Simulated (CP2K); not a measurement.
# CH4NOSi (SMILES NC(=O)[SiH2]) at GFN1-xTB

What is the energy difference between two shapes of CH4NOSi at GFN1-xTB? 

The results are computed with CP2K 2026.2.

2 further runs of the same task are left out: 2 set aside as unsound or not needed.

### Step 1. The molecule

CH4NOSi: 8 atoms, total charge 0, spin state doublet. SMILES: `NC(=O)[SiH2]`. Geometry: relaxed at GFN2-xTB.

Bond lengths: N1–C2 1.362 Å, C2–O3 1.223 Å, C2–Si4 1.871 Å, N1–H5 1.007 Å, N1–H6 1.003 Å, Si4–H7 1.456 Å, Si4–H8 1.445 Å. Angles: N1–C2–O3 121.4°, N1–C2–Si4 118.0°, O3–C2–Si4 120.5°, C2–N1–H5 119.0°, C2–N1–H6 122.2°, C2–Si4–H7 117.2°, C2–Si4–H8 116.2°, H5–N1–H6 118.8°, H7–Si4–H8 119.4°.

### Step 2. Energy and gradient at GFN1-xTB

File molecule.inp:

```
&global
  project_name molecule
  run_type ENERGY_FORCE
  print_level MEDIUM
&end global
&force_eval
  method QS
  &dft
    charge 0
    multiplicity 2
    uks T
    &qs
      method XTB
      eps_default 1.0E-10
      &xtb
        gfn_type 1
        check_atomic_charges F
      &end xtb
    &end qs
    &poisson
      periodic NONE
      poisson_solver ANALYTIC
    &end poisson
    &scf
      scf_guess ATOMIC
      eps_scf 1.0E-06
      max_scf 150
      &diagonalization
        algorithm STANDARD
      &end diagonalization
      &mixing
        method BROYDEN_MIXING
        alpha 0.4
        nbuffer 8
      &end mixing
    &end scf
    &print
      &moments
        periodic F
        reference COM
        max_moment 1
      &end moments
      &mo ON
        energies T
        occupation_numbers T
        ndigits 6
        &each
          qs_scf 0
        &end each
        add_last NUMERIC
      &end mo
      &hirshfeld OFF
      &end hirshfeld
    &end print
  &end dft
  &subsys
    &cell
      abc [angstrom] 13.8 14.8 10.7
      periodic NONE
    &end cell
    &coord
      N      0.095860     1.353970    -0.170390
      C      0.637640     0.115570    -0.001580
      O      1.846940    -0.062770    -0.045320
      Si    -0.521540    -1.310360     0.349820
      H      0.709190     2.139400    -0.316880
      H     -0.892290     1.517610    -0.111050
      H     -1.928160    -1.119270     0.024240
      H      0.052360    -2.634160     0.271160
    &end coord
    &topology
      &center_coordinates
      &end center_coordinates
    &end topology
  &end subsys
  &print
    &forces ON
    &end forces
  &end print
&end force_eval
```

Run with:

```console
$ OMP_NUM_THREADS=1 cp2k.psmp -i molecule.inp -o molecule.out
```

What it wrote, cut to the lines that bear on the results:

```text
CP2K| version string:                                       CP2K version 2026.2
[...]
 GLOBAL| Method name                                                        CP2K
[...]
 GLOBAL| Run type                                                   ENERGY_FORCE
[...]
                             - Atoms:                                          8
[...]
                             - Spherical basis functions:                     29
[...]
 Number of electrons:                                                         12
[...]
     1 NoMix/Diag. 0.40E+00    0.0     0.89780850       -13.7260789792 -1.37E+01
[...]
    76 Broy./Diag. 0.40E+00    0.0     0.00000070       -13.9331083728  1.21E-07
  *** SCF run converged in    76 steps ***
[...]
 TB_DIPOLE| Moment [Debye]         -3.80390991       1.21641851       0.22539713
 TB_DIPOLE| Derivative [a.u.]       0.00000000       0.00000000       0.00000000
[...]
 ENERGY| Total FORCE_EVAL ( QS ) energy [hartree]            -13.933109038842369
 FORCES| Atomic forces [hartree/bohr]
 FORCES|   Atom     x               y               z               |f|
 FORCES|      1 -4.75211780E-03  1.55814627E-02 -2.01488557E-04   1.62912615E-02
 FORCES|      2 -2.26254413E-02 -7.13459150E-03 -8.82782050E-03   2.53129098E-02
 FORCES|      3  2.05251114E-02 -8.81971342E-03  3.38497628E-03   2.25948137E-02
 FORCES|      4  7.66234582E-03  9.76957742E-03  1.57878046E-02   2.00850930E-02
 FORCES|      5 -5.60684839E-04 -3.03484469E-03  1.28557824E-03   3.34325608E-03
 FORCES|      6  7.96634924E-04 -6.95985316E-04 -4.29899930E-04   1.14185670E-03
 FORCES|      7 -1.07333598E-03 -3.54899302E-03 -4.83577707E-03   6.09361481E-03
 FORCES|      8  2.74878009E-05 -2.11691219E-03 -6.16337309E-03   6.51684284E-03
 FORCES| Sum    -6.71155026E-16 -9.58434720E-17  8.67361738E-19
 FORCES| Total atomic force                                       6.77964448E-16
[...]
```

It took 0.46 s on 1 thread of Arm Neoverse V1, shared host.

### Step 3. The distorted shape, same level

File gas.inp:

```
&FORCE_EVAL
   METHOD Quickstep
   &DFT
      MULTIPLICITY 2
      UNRESTRICTED_KOHN_SHAM T
      &QS
         METHOD XTB
         EPS_DEFAULT 1.0E-10
         &XTB
            GFN_TYPE 1
            CHECK_ATOMIC_CHARGES F
         &END XTB
      &END QS
      &POISSON
         PERIODIC NONE
         POISSON_SOLVER ANALYTIC
      &END POISSON
      # SCF settings
      &SCF
         SCF_GUESS ATOMIC
         EPS_SCF 1.0E-06
         MAX_SCF 150
         &DIAGONALIZATION
            ALGORITHM STANDARD
         &END DIAGONALIZATION
         &MIXING
            METHOD BROYDEN_MIXING
            ALPHA 0.4
            NBUFFER 8
         &END MIXING
      &END SCF
      &PRINT
         &MOMENTS
            PERIODIC F
            REFERENCE COM
            MAX_MOMENT 1
         &END MOMENTS
         &MO ON
            ENERGIES T
            OCCUPATION_NUMBERS T
            NDIGITS 6
            &EACH
               QS_SCF 0
            &END EACH
            ADD_LAST NUMERIC
         &END MO
         &HIRSHFELD OFF
         &END HIRSHFELD
      &END PRINT
   &END DFT
   # atoms, cell and kinds
   &SUBSYS
      &CELL
         ABC 13.8 14.8 10.6
         PERIODIC NONE
      &END CELL
      &COORD
         N      0.095354     1.337903    -0.149136
         C      0.630326     0.081753    -0.007423
         O      1.842420    -0.080120    -0.034236
         Si    -0.538619    -1.326633     0.337390
         H      0.718043     2.135135    -0.280788
         H     -0.915612     1.559103    -0.093606
         H     -1.916736    -1.138324     0.018779
         H      0.077636    -2.650863     0.270316
      &END COORD
      &TOPOLOGY
         &CENTER_COORDINATES
         &END CENTER_COORDINATES
      &END TOPOLOGY
   &END SUBSYS
   # extra output
   &PRINT
      &FORCES ON
      &END FORCES
   &END PRINT
&END FORCE_EVAL

&GLOBAL
   PROJECT gas
   RUN_TYPE ENERGY_FORCE
   PRINT_LEVEL MEDIUM
&END GLOBAL
```

Run with:

```console
$ OMP_NUM_THREADS=1 cp2k.psmp -i gas.inp > gas.out 2>&1
```

What it wrote, cut to the lines that bear on the results:

```text
CP2K| version string:                                       CP2K version 2026.2
[...]
 GLOBAL| Method name                                                        CP2K
[...]
 GLOBAL| Run type                                                   ENERGY_FORCE
[...]
                             - Atoms:                                          8
[...]
                             - Spherical basis functions:                     29
[...]
 Number of electrons:                                                         12
[...]
     1 NoMix/Diag. 0.40E+00    0.0     0.90698281       -13.7212250858 -1.37E+01
[...]
   107 Broy./Diag. 0.40E+00    0.0     0.00000057       -13.9313237258  1.26E-06
  *** SCF run converged in   107 steps ***
[...]
 TB_DIPOLE| Moment [Debye]         -3.90324988       1.16680679       0.20545611
 TB_DIPOLE| Derivative [a.u.]       0.00000000       0.00000000       0.00000000
[...]
 ENERGY| Total FORCE_EVAL ( QS ) energy [hartree]            -13.931323729453496
 FORCES| Atomic forces [hartree/bohr]
 FORCES|   Atom     x               y               z               |f|
 FORCES|      1 -2.09395455E-02  2.71361684E-02 -7.17729438E-04   3.42833974E-02
 FORCES|      2 -2.42641153E-02  3.02593308E-03 -7.53808048E-03   2.55876185E-02
 FORCES|      3  2.02710520E-02 -1.01224271E-02  2.62571332E-03   2.28095035E-02
 FORCES|      4  1.94802104E-02  2.33038428E-03  1.72542456E-02   2.61269646E-02
 FORCES|      5 -4.75516101E-03 -1.20512968E-02  2.61540061E-03   1.32168692E-02
 FORCES|      6  2.40666996E-02 -9.92540900E-03 -1.38257940E-03   2.60697392E-02
 FORCES|      7 -1.06802702E-02 -2.75480605E-03 -7.18716861E-03   1.31648213E-02
 FORCES|      8 -3.17887004E-03  2.36145316E-03 -5.66980159E-03   6.91580261E-03
 FORCES| Sum     2.97938757E-16  1.40946282E-16 -3.55618313E-17
 FORCES| Total atomic force                                       3.31508675E-16
[...]
```

Run time: 0.5 s. Hardware: 1 thread of Arm Neoverse V1, shared host.

### Step 4. What came out

At GFN1-xTB:

```
                                                  quantity         value
                                 first shape: total energy  -13.93311 Eh
    first shape: dipole moment (from atomic charges alone)        4.00 D
           first shape: HOMO energy (highest over α and β)      -8.78 eV
                            first shape: dispersion energy  -6.16 kJ/mol
                     first shape: largest force on an atom    1.302 eV/Å
                             distorted shape: total energy  -13.93132 Eh
distorted shape: dipole moment (from atomic charges alone)        4.08 D
       distorted shape: HOMO energy (highest over α and β)      -8.80 eV
                        distorted shape: dispersion energy  -6.16 kJ/mol
                 distorted shape: largest force on an atom    1.763 eV/Å
                    energy change with the atoms displaced      0.049 eV
```

**Reading.** With the atoms displaced the energy rises by 0.05 eV (1.1 kcal/mol). The first shape isn't relaxed at this level, so the change isn't measured from a minimum. The largest force (first shape) is 1.30 eV/Å: the shape isn't a stationary point for this species at this level. The dipole (first shape) comes from point charges on the atoms alone, without atomic dipoles, so it is partial. The dipole (distorted shape) comes from point charges on the atoms alone, without atomic dipoles, so it is partial.
